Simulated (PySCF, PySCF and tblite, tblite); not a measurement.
# C6H9N: a scan of ring puckering, part 3 of 4

PySCF and tblite. Atoms count from 0.

## 15. Shieldings, coordinate held at 28.6: revPBE/STO-3G

What the job is given:

```
{"job": {"kind": "nmr", "xc": "revPBE", "basis": "STO-3G", "every": 1, "pop": false}, "charge": 0, "multiplicity": 1}
C      1.441853     0.135148    -0.821429
C      0.336127     0.396989     0.189346
C      0.722516     1.457750     1.082954
N      0.999483     2.296317     1.810840
C     -1.088781     0.536316    -0.397442
C     -1.208196    -0.985655    -0.261687
C     -0.228449    -0.875857     0.910389
H      2.361591    -0.138056    -0.306541
H      1.171529    -0.669880    -1.498921
H      1.630516     1.033693    -1.407155
H     -1.163039     0.967904    -1.395908
H     -1.752820     1.064647     0.281314
H     -2.197724    -1.385353    -0.041632
H     -0.789438    -1.516673    -1.110242
H      0.474429    -1.692334     1.071170
H     -0.721129    -0.617837     1.842954
```

The log of the run:

```text
coarse grid: 13160 points
cycle   1  E = -285.1258040086  dE =  8.399e-01  |g| = 4.848e-01  |ddm| = 5.262e+00
cycle   2  E = -284.6647078342  dE =  4.611e-01  |g| = 1.354e+00  |ddm| = 1.911e+00
cycle   3  E = -285.1876560097  dE = -5.229e-01  |g| = 1.196e-01  |ddm| = 1.479e+00
cycle   4  E = -285.1915857911  dE = -3.930e-03  |g| = 2.116e-02  |ddm| = 1.467e-01
cycle   5  E = -285.1916915887  dE = -1.058e-04  |g| = 9.129e-03  |ddm| = 3.250e-02
cycle   6  E = -285.1917150740  dE = -2.349e-05  |g| = 2.880e-03  |ddm| = 1.174e-02
cycle   7  E = -285.1917173819  dE = -2.308e-06  |g| = 5.541e-04  |ddm| = 3.473e-03
final grid: 126592 points
cycle   8  E = -285.1643787504  dE = -6.996e-06  |g| = 7.239e-03  |ddm| = 2.131e-02
cycle   9  E = -285.1643379262  dE =  4.082e-05  |g| = 1.460e-02  |ddm| = 2.231e-02
cycle  10  E = -285.1643865013  dE = -4.858e-05  |g| = 5.327e-03  |ddm| = 1.717e-02
cycle  11  E = -285.1643941171  dE = -7.616e-06  |g| = 1.554e-04  |ddm| = 5.575e-03
cycle  12  E = -285.1643941271  dE = -1.000e-08  |g| = 2.163e-05  |ddm| = 3.044e-04
cycle  13  E = -285.1643941272  dE = -1.403e-10  |g| = 8.905e-06  |ddm| = 4.104e-05
converged SCF energy = -285.1643941272

GIAO shielding tensors (ppm)
atom      isotropic    diamagn.    paramagn.     s11        s22        s33       span
  0 C      209.520     244.466     -34.946    199.852    202.798    225.909     26.058
  1 C      197.339     244.530     -47.191    187.218    198.555    206.244     19.027
  2 C      144.899     266.691    -121.792     68.896     72.343    293.457    224.561
  3 N       79.136     321.120    -241.985    -35.368    -29.421    302.196    337.563
  4 C      197.192     248.218     -51.026    182.553    195.899    213.124     30.571
  5 C      202.786     248.341     -45.555    187.745    204.784    215.829     28.084
  6 C      195.777     248.435     -52.658    180.694    193.947    212.690     31.995
  7 H       31.559      30.298       1.261     26.781     28.598     39.298     12.516
  8 H       31.614      32.012      -0.398     25.589     30.837     38.417     12.829
  9 H       31.570      30.283       1.287     26.802     28.588     39.321     12.518
 10 H       31.462      31.458       0.004     26.952     28.054     39.381     12.430
 11 H       30.807      32.133      -1.326     27.201     28.184     37.036      9.835
 12 H       31.630      30.314       1.316     26.639     27.478     40.774     14.135
 13 H       31.301      32.402      -1.101     25.895     30.257     37.750     11.855
 14 H       31.416      31.497      -0.081     26.955     28.060     39.233     12.278
 15 H       30.785      32.163      -1.378     27.222     28.193     36.940      9.719
```

Run time: 6.6 s. Hardware: 1 thread of Arm Neoverse V1, shared host; peak memory 0.37 GiB.

Key values: HOMO -5.57 eV, LUMO 2.98 eV; dipole 3.24 D.

The input is unsound on purpose (minimal basis), so these values are not to be used.

## 16. Couplings, coordinate held at -34.6: B3LYP/6-31G*+pcJ-1

What the job is given:

```
{"job": {"kind": "j", "xc": "B3LYP", "basis": {"default": "6-31G*", "H": "pcJ-1"}, "nuclei": ["H"], "every": 2, "pop": false}, "charge": 0, "multiplicity": 1}
C      1.684408     0.492169    -0.611403
C      0.334900     0.299597     0.073039
C      0.209811     1.220537     1.165883
N      0.144703     1.966109     2.031052
C     -0.931784     0.226662    -0.804457
C     -1.515309    -0.643079     0.315048
C     -0.090011    -1.170726     0.486733
H      2.497471     0.330706     0.094153
H      1.790556    -0.213249    -1.432654
H      1.767798     1.502685    -1.008172
H     -0.749772    -0.335096    -1.714533
H     -1.433101     1.167035    -1.039418
H     -1.842501    -0.052807     1.164958
H     -2.288915    -1.363273     0.043816
H      0.194239    -1.881331    -0.280184
H      0.219745    -1.521884     1.470410
```

The log of the run:

```text
coarse grid: 13160 points
cycle   1  E = -288.7466689678  dE =  9.037e-01  |g| = 5.280e-01  |ddm| = 3.574e+00
cycle   2  E = -288.6099905174  dE =  1.367e-01  |g| = 9.546e-01  |ddm| = 1.397e+00
cycle   3  E = -288.8072211423  dE = -1.972e-01  |g| = 2.208e-01  |ddm| = 9.571e-01
cycle   4  E = -288.8185950217  dE = -1.137e-02  |g| = 4.284e-02  |ddm| = 2.164e-01
cycle   5  E = -288.8189915381  dE = -3.965e-04  |g| = 1.265e-02  |ddm| = 5.855e-02
cycle   6  E = -288.8190312980  dE = -3.976e-05  |g| = 2.577e-03  |ddm| = 1.569e-02
cycle   7  E = -288.8190328713  dE = -1.573e-06  |g| = 6.880e-04  |ddm| = 2.537e-03
final grid: 126592 points
cycle   8  E = -288.7664661302  dE = -4.109e-05  |g| = 7.101e-03  |ddm| = 2.929e-02
cycle   9  E = -288.7664562200  dE =  9.910e-06  |g| = 9.501e-03  |ddm| = 1.505e-02
cycle  10  E = -288.7664778919  dE = -2.167e-05  |g| = 2.756e-03  |ddm| = 1.001e-02
cycle  11  E = -288.7664795227  dE = -1.631e-06  |g| = 4.100e-04  |ddm| = 2.481e-03
cycle  12  E = -288.7664795567  dE = -3.394e-08  |g| = 1.118e-04  |ddm| = 4.495e-04
cycle  13  E = -288.7664795597  dE = -3.005e-09  |g| = 2.868e-05  |ddm| = 1.287e-04
cycle  14  E = -288.7664795599  dE = -1.869e-10  |g| = 8.181e-06  |ddm| = 2.732e-05
converged SCF energy = -288.7664795599

Indirect spin-spin couplings (Hz)
  i      j    bonds     total        FC       PSO       DSO        SD
  7 H    8 H    2    -13.789   -13.318     2.025    -2.496         -
  7 H    9 H    2    -14.816   -14.390     2.064    -2.490         -
  7 H   10 H    4     -0.519    -0.116     1.007    -1.410         -
  7 H   11 H    4     -0.930    -0.440     1.162    -1.652         -
  7 H   12 H    5     -0.376    -0.042     0.853    -1.187         -
  7 H   13 H    5     -0.556    -0.160     1.029    -1.425         -
  7 H   14 H    4     -0.381    -0.302     0.213    -0.293         -
  8 H    9 H    2    -13.856   -13.389     2.024    -2.490         -
  8 H   10 H    4      0.259    -0.240    -1.088     1.587         -
  8 H   11 H    4     -0.414    -0.140     0.678    -0.953         -
  8 H   13 H    5     -0.538    -0.272     0.678    -0.944         -
  8 H   14 H    4      0.267    -0.227    -1.073     1.567         -
  8 H   15 H    4     -0.409    -0.140     0.662    -0.931         -
  9 H   10 H    4     -0.400    -0.314     0.224    -0.309         -
  9 H   11 H    4     -0.160    -0.202    -0.118     0.160         -
  9 H   12 H    5     -0.370    -0.034     0.858    -1.194         -
  9 H   13 H    5     -0.449    -0.055     1.028    -1.423         -
  9 H   14 H    4     -0.663    -0.268     0.995    -1.390         -
  9 H   15 H    4     -0.973    -0.492     1.147    -1.628         -
 10 H   11 H    2     -9.545    -9.151     1.872    -2.266         -
 10 H   12 H    3     11.740    12.628     1.897    -2.785         -
 10 H   13 H    3      6.081     6.132     0.281    -0.332         -
 10 H   14 H    4      0.677     0.135    -1.084     1.626         -
 11 H   12 H    3      5.956     5.951     0.206    -0.202         -
 11 H   13 H    3     -0.253     0.208     1.018    -1.479         -
 11 H   14 H    4     -0.177     0.470     1.448    -2.096         -
 11 H   15 H    4      9.216     9.865     1.583    -2.233         -
 12 H   13 H    2    -10.319    -9.922     1.928    -2.325         -
 12 H   14 H    3     11.901    12.795     1.899    -2.793         -
 12 H   15 H    3      6.021     6.014     0.207    -0.201         -
 13 H   14 H    3      6.017     6.074     0.305    -0.362         -
 13 H   15 H    3     -0.286     0.193     1.049    -1.528         -
 14 H   15 H    2     -8.672    -8.231     1.917    -2.357         -
```

It took 23 s on 1 thread of Arm Neoverse V1, shared host; peak memory 0.86 GiB.

In short: HOMO -8.29 eV, LUMO 0.87 eV; dipole 3.83 D.

## 17. Couplings, coordinate held at -8: B3LYP/6-31G*+pcJ-1

What the job is given:

```
{"job": {"kind": "j", "xc": "B3LYP", "basis": {"default": "6-31G*", "H": "pcJ-1"}, "nuclei": ["H"], "every": 2, "pop": false}, "charge": 0, "multiplicity": 1}
C      1.621262     0.345849    -0.709260
C      0.345157     0.332407     0.124447
C      0.427638     1.338025     1.151661
N      0.485028     2.134559     1.970771
C     -0.990541     0.409882    -0.657577
C     -1.487823    -0.843492     0.077410
C     -0.094300    -1.041186     0.691397
H      2.485886     0.140397    -0.080107
H      1.566617    -0.412870    -1.487351
H      1.755785     1.319543    -1.177757
H     -0.848416     0.265889    -1.726857
H     -1.571490     1.315993    -0.494934
H     -2.252471    -0.626305     0.819810
H     -1.835047    -1.652276    -0.561852
H      0.467202    -1.864092     0.253854
H     -0.062293    -1.126835     1.775964
```

The log of the run:

```text
coarse grid: 13160 points
cycle   1  E = -288.7565316152  dE =  8.638e-01  |g| = 5.330e-01  |ddm| = 3.600e+00
cycle   2  E = -288.6168057329  dE =  1.397e-01  |g| = 9.641e-01  |ddm| = 1.435e+00
cycle   3  E = -288.8186595228  dE = -2.019e-01  |g| = 2.188e-01  |ddm| = 9.772e-01
cycle   4  E = -288.8298315594  dE = -1.117e-02  |g| = 4.465e-02  |ddm| = 2.149e-01
cycle   5  E = -288.8302706713  dE = -4.391e-04  |g| = 1.241e-02  |ddm| = 6.013e-02
cycle   6  E = -288.8303091441  dE = -3.847e-05  |g| = 2.362e-03  |ddm| = 1.526e-02
cycle   7  E = -288.8303104464  dE = -1.302e-06  |g| = 6.641e-04  |ddm| = 2.357e-03
final grid: 126592 points
cycle   8  E = -288.7773741083  dE = -4.278e-05  |g| = 6.925e-03  |ddm| = 3.145e-02
cycle   9  E = -288.7773643225  dE =  9.786e-06  |g| = 9.322e-03  |ddm| = 1.464e-02
cycle  10  E = -288.7773853942  dE = -2.107e-05  |g| = 2.617e-03  |ddm| = 9.739e-03
cycle  11  E = -288.7773868592  dE = -1.465e-06  |g| = 4.051e-04  |ddm| = 2.371e-03
cycle  12  E = -288.7773868929  dE = -3.370e-08  |g| = 1.031e-04  |ddm| = 4.180e-04
cycle  13  E = -288.7773868955  dE = -2.576e-09  |g| = 2.590e-05  |ddm| = 1.181e-04
cycle  14  E = -288.7773868957  dE = -1.481e-10  |g| = 7.716e-06  |ddm| = 2.491e-05
converged SCF energy = -288.7773868957

Indirect spin-spin couplings (Hz)
  i      j    bonds     total        FC       PSO       DSO        SD
  7 H    8 H    2    -13.583   -13.121     2.010    -2.472         -
  7 H    9 H    2    -14.573   -14.139     2.047    -2.482         -
  7 H   10 H    4     -0.153     0.268     1.076    -1.497         -
  7 H   12 H    5     -0.371     0.029     1.013    -1.413         -
  7 H   13 H    5     -0.321     0.018     0.858    -1.196         -
  7 H   14 H    4     -0.227    -0.384    -0.318     0.475         -
  7 H   15 H    4     -0.391    -0.300     0.208    -0.299         -
  8 H    9 H    2    -13.558   -13.094     2.011    -2.474         -
  8 H   10 H    4      0.162    -0.332    -1.049     1.543         -
  8 H   11 H    4     -0.483    -0.074     0.982    -1.391         -
  8 H   14 H    4      0.162    -0.332    -1.051     1.546         -
  8 H   15 H    4     -0.483    -0.074     0.981    -1.389         -
  9 H   10 H    4     -0.225    -0.383    -0.321     0.479         -
  9 H   11 H    4     -0.391    -0.300     0.207    -0.298         -
  9 H   12 H    5     -0.371     0.029     1.013    -1.413         -
  9 H   13 H    5     -0.321     0.017     0.857    -1.195         -
  9 H   14 H    4     -0.155     0.267     1.075    -1.497         -
 10 H   11 H    2    -13.736   -13.371     1.843    -2.208         -
 10 H   12 H    3      8.789     9.555     1.644    -2.410         -
 10 H   13 H    3     11.712    11.584     0.017     0.111         -
 10 H   15 H    4     -1.822    -1.092     1.557    -2.287         -
 11 H   12 H    3     12.024    11.864    -0.021     0.181         -
 11 H   13 H    3      3.662     4.290     1.387    -2.015         -
 11 H   14 H    4     -1.822    -1.092     1.557    -2.287         -
 11 H   15 H    4      1.898     2.361     1.024    -1.487         -
 12 H   13 H    2    -13.313   -12.874     1.994    -2.433         -
 12 H   14 H    3      8.786     9.552     1.644    -2.410         -
 12 H   15 H    3     12.038    11.878    -0.022     0.182         -
 13 H   14 H    3     11.717    11.590     0.018     0.110         -
 13 H   15 H    3      3.669     4.298     1.387    -2.016         -
 14 H   15 H    2    -13.775   -13.411     1.842    -2.206         -
```

Wall time 23 s (1 thread of Arm Neoverse V1, shared host); peak memory 0.88 GiB.

Key values: HOMO -8.35 eV, LUMO 0.98 eV; dipole 3.94 D.

## 18. Couplings, coordinate held at 22.4: B3LYP/6-31G*+pcJ-1

What the job is given:

```
{"job": {"kind": "j", "xc": "B3LYP", "basis": {"default": "6-31G*", "H": "pcJ-1"}, "nuclei": ["H"], "every": 2, "pop": false}, "charge": 0, "multiplicity": 1}
C      1.460554     0.162139    -0.802904
C      0.335271     0.396807     0.196284
C      0.684120     1.455608     1.106259
N      0.933222     2.292802     1.845634
C     -1.069098     0.530051    -0.442325
C     -1.259463    -0.974802    -0.215275
C     -0.191185    -0.896494     0.882003
H      2.377335    -0.109010    -0.281909
H      1.198062    -0.640210    -1.487656
H      1.646223     1.066773    -1.379718
H     -1.094158     0.892281    -1.469225
H     -1.737290     1.130428     0.171227
H     -2.251477    -1.300457     0.091754
H     -0.937777    -1.567600    -1.067662
H      0.518456    -1.718862     0.955204
H     -0.614540    -0.689108     1.862025
```

The log of the run:

```text
coarse grid: 13160 points
cycle   1  E = -288.7575251558  dE =  8.779e-01  |g| = 5.310e-01  |ddm| = 3.603e+00
cycle   2  E = -288.6149052646  dE =  1.426e-01  |g| = 9.700e-01  |ddm| = 1.485e+00
cycle   3  E = -288.8194761768  dE = -2.046e-01  |g| = 2.137e-01  |ddm| = 1.021e+00
cycle   4  E = -288.8300732266  dE = -1.060e-02  |g| = 4.733e-02  |ddm| = 2.148e-01
cycle   5  E = -288.8305700089  dE = -4.968e-04  |g| = 1.292e-02  |ddm| = 6.460e-02
cycle   6  E = -288.8306121858  dE = -4.218e-05  |g| = 2.300e-03  |ddm| = 1.613e-02
cycle   7  E = -288.8306134068  dE = -1.221e-06  |g| = 6.884e-04  |ddm| = 2.324e-03
final grid: 126592 points
cycle   8  E = -288.7772304589  dE = -4.153e-05  |g| = 7.300e-03  |ddm| = 3.039e-02
cycle   9  E = -288.7772201815  dE =  1.028e-05  |g| = 9.665e-03  |ddm| = 1.514e-02
cycle  10  E = -288.7772433411  dE = -2.316e-05  |g| = 2.276e-03  |ddm| = 9.880e-03
cycle  11  E = -288.7772444350  dE = -1.094e-06  |g| = 4.901e-04  |ddm| = 2.270e-03
cycle  12  E = -288.7772444853  dE = -5.023e-08  |g| = 9.929e-05  |ddm| = 4.818e-04
cycle  13  E = -288.7772444877  dE = -2.392e-09  |g| = 2.655e-05  |ddm| = 1.153e-04
cycle  14  E = -288.7772444878  dE = -1.578e-10  |g| = 7.931e-06  |ddm| = 2.711e-05
converged SCF energy = -288.7772444878

Indirect spin-spin couplings (Hz)
  i      j    bonds     total        FC       PSO       DSO        SD
  7 H    8 H    2    -13.879   -13.437     1.958    -2.400         -
  7 H    9 H    2    -14.367   -13.944     2.025    -2.447         -
  7 H   10 H    4     -0.385     0.066     1.133    -1.583         -
  7 H   11 H    4      1.326     1.853     1.313    -1.840         -
  7 H   12 H    5     -0.542    -0.087     1.114    -1.569         -
  7 H   15 H    4     -0.564    -0.237     0.768    -1.095         -
  8 H    9 H    2    -13.890   -13.448     1.958    -2.399         -
  8 H   11 H    4     -0.687    -0.161     1.204    -1.730         -
  8 H   12 H    5     -0.474    -0.135     0.805    -1.145         -
  8 H   13 H    5      0.739    -0.000    -1.767     2.507         -
  8 H   15 H    4     -0.675    -0.150     1.199    -1.724         -
  9 H   11 H    4     -0.574    -0.246     0.771    -1.099         -
  9 H   12 H    5     -0.543    -0.088     1.113    -1.567         -
  9 H   14 H    4     -0.405     0.044     1.131    -1.579         -
  9 H   15 H    4      1.303     1.828     1.311    -1.837         -
 10 H   11 H    2    -12.147   -11.769     1.853    -2.231         -
 10 H   12 H    3      0.888     1.430     1.191    -1.732         -
 10 H   13 H    3      8.943     8.878     0.098    -0.034         -
 10 H   14 H    4      5.138     5.728     1.387    -1.977         -
 10 H   15 H    4     -1.466    -0.770     1.505    -2.201         -
 11 H   12 H    3      9.407     9.338     0.120    -0.051         -
 11 H   13 H    3     11.227    12.072     1.801    -2.646         -
 11 H   14 H    4     -1.457    -0.760     1.505    -2.202         -
 12 H   13 H    2    -12.189   -11.770     1.977    -2.396         -
 12 H   14 H    3      0.887     1.431     1.197    -1.741         -
 12 H   15 H    3      9.389     9.322     0.125    -0.058         -
 13 H   14 H    3      8.952     8.887     0.099    -0.034         -
 13 H   15 H    3     11.225    12.071     1.802    -2.648         -
 14 H   15 H    2    -11.920   -11.531     1.865    -2.255         -
```

Wall time 22 s (1 thread of Arm Neoverse V1, shared host); peak memory 0.86 GiB.

Key values: HOMO -8.33 eV, LUMO 0.93 eV; dipole 4.01 D.

## 19. Couplings, coordinate held at -22.6: B3LYP/6-31G*+pcJ-1

What the job is given:

```
{"job": {"kind": "j", "xc": "B3LYP", "basis": {"default": "6-31G*", "H": "pcJ-1"}, "nuclei": ["H"], "every": 2, "pop": false}, "charge": 0, "multiplicity": 1}
C      1.669424     0.427973    -0.656332
C      0.345437     0.299970     0.086287
C      0.294460     1.258864     1.157827
N      0.262830     2.024167     2.007274
C     -0.958560     0.316251    -0.746584
C     -1.523454    -0.734024     0.218389
C     -0.080693    -1.111561     0.576822
H      2.503266     0.250995     0.020612
H      1.715739    -0.298820    -1.464449
H      1.771944     1.426420    -1.077725
H     -0.788593    -0.085277    -1.743164
H     -1.485877     1.266326    -0.819585
H     -2.043326    -0.276142     1.057048
H     -2.146830    -1.515880    -0.211430
H      0.321257    -1.885343    -0.073137
H      0.131441    -1.356798     1.616158
```

The log of the run:

```text
coarse grid: 13160 points
cycle   1  E = -288.7566105230  dE =  8.825e-01  |g| = 5.308e-01  |ddm| = 3.581e+00
cycle   2  E = -288.6193430589  dE =  1.373e-01  |g| = 9.573e-01  |ddm| = 1.416e+00
cycle   3  E = -288.8180718449  dE = -1.987e-01  |g| = 2.205e-01  |ddm| = 9.668e-01
cycle   4  E = -288.8294245492  dE = -1.135e-02  |g| = 4.319e-02  |ddm| = 2.164e-01
cycle   5  E = -288.8298307002  dE = -4.062e-04  |g| = 1.240e-02  |ddm| = 5.866e-02
cycle   6  E = -288.8298688720  dE = -3.817e-05  |g| = 2.415e-03  |ddm| = 1.521e-02
cycle   7  E = -288.8298702430  dE = -1.371e-06  |g| = 6.554e-04  |ddm| = 2.398e-03
final grid: 126592 points
cycle   8  E = -288.7769084485  dE = -4.277e-05  |g| = 6.855e-03  |ddm| = 2.759e-02
cycle   9  E = -288.7768992120  dE =  9.236e-06  |g| = 9.156e-03  |ddm| = 1.447e-02
cycle  10  E = -288.7769194101  dE = -2.020e-05  |g| = 2.640e-03  |ddm| = 9.624e-03
cycle  11  E = -288.7769209058  dE = -1.496e-06  |g| = 3.768e-04  |ddm| = 2.362e-03
cycle  12  E = -288.7769209343  dE = -2.845e-08  |g| = 1.075e-04  |ddm| = 4.002e-04
cycle  13  E = -288.7769209371  dE = -2.787e-09  |g| = 2.611e-05  |ddm| = 1.215e-04
cycle  14  E = -288.7769209372  dE = -1.507e-10  |g| = 7.566e-06  |ddm| = 2.565e-05
converged SCF energy = -288.7769209372

Indirect spin-spin couplings (Hz)
  i      j    bonds     total        FC       PSO       DSO        SD
  7 H    8 H    2    -13.704   -13.235     2.022    -2.490         -
  7 H    9 H    2    -14.813   -14.383     2.058    -2.489         -
  7 H   10 H    4     -0.372     0.039     1.039    -1.449         -
  7 H   11 H    4     -0.690    -0.201     1.175    -1.664         -
  7 H   12 H    5     -0.329     0.032     0.923    -1.284         -
  7 H   13 H    5     -0.449    -0.072     0.978    -1.355         -
  7 H   14 H    4     -0.348    -0.359     0.004     0.007         -
  7 H   15 H    4     -0.236    -0.237    -0.015     0.017         -
  8 H    9 H    2    -13.686   -13.216     2.023    -2.493         -
  8 H   10 H    4      0.210    -0.303    -1.110     1.623         -
  8 H   11 H    4     -0.458    -0.127     0.814    -1.146         -
  8 H   13 H    5     -0.366    -0.181     0.449    -0.634         -
  8 H   14 H    4      0.214    -0.301    -1.113     1.628         -
  8 H   15 H    4     -0.456    -0.126     0.808    -1.138         -
  9 H   10 H    4     -0.350    -0.364    -0.002     0.016         -
  9 H   11 H    4     -0.239    -0.242    -0.019     0.022         -
  9 H   12 H    5     -0.329     0.032     0.924    -1.284         -
  9 H   13 H    5     -0.439    -0.062     0.977    -1.353         -
  9 H   14 H    4     -0.398     0.010     1.035    -1.443         -
  9 H   15 H    4     -0.697    -0.208     1.174    -1.663         -
 10 H   11 H    2    -11.644   -11.260     1.865    -2.248         -
 10 H   12 H    3     11.431    12.279     1.812    -2.660         -
 10 H   13 H    3      8.818     8.777     0.142    -0.101         -
 10 H   15 H    4     -1.371    -0.679     1.502    -2.195         -
 11 H   12 H    3      8.862     8.775     0.081     0.006         -
 11 H   13 H    3      0.639     1.164     1.167    -1.692         -
 11 H   14 H    4     -1.384    -0.692     1.502    -2.195         -
 11 H   15 H    4      5.575     6.172     1.403    -2.000         -
 12 H   13 H    2    -11.862   -11.438     1.973    -2.397         -
 12 H   14 H    3     11.440    12.289     1.813    -2.662         -
 12 H   15 H    3      8.875     8.787     0.081     0.006         -
 13 H   14 H    3      8.796     8.757     0.148    -0.109         -
 13 H   15 H    3      0.636     1.164     1.172    -1.699         -
 14 H   15 H    2    -11.486   -11.095     1.873    -2.265         -
```

It took 22 s on 1 thread of Arm Neoverse V1, shared host; peak memory 0.87 GiB.

Key values: HOMO -8.39 eV, LUMO 0.91 eV; dipole 3.87 D.

(Continued in part 4 of 4.)
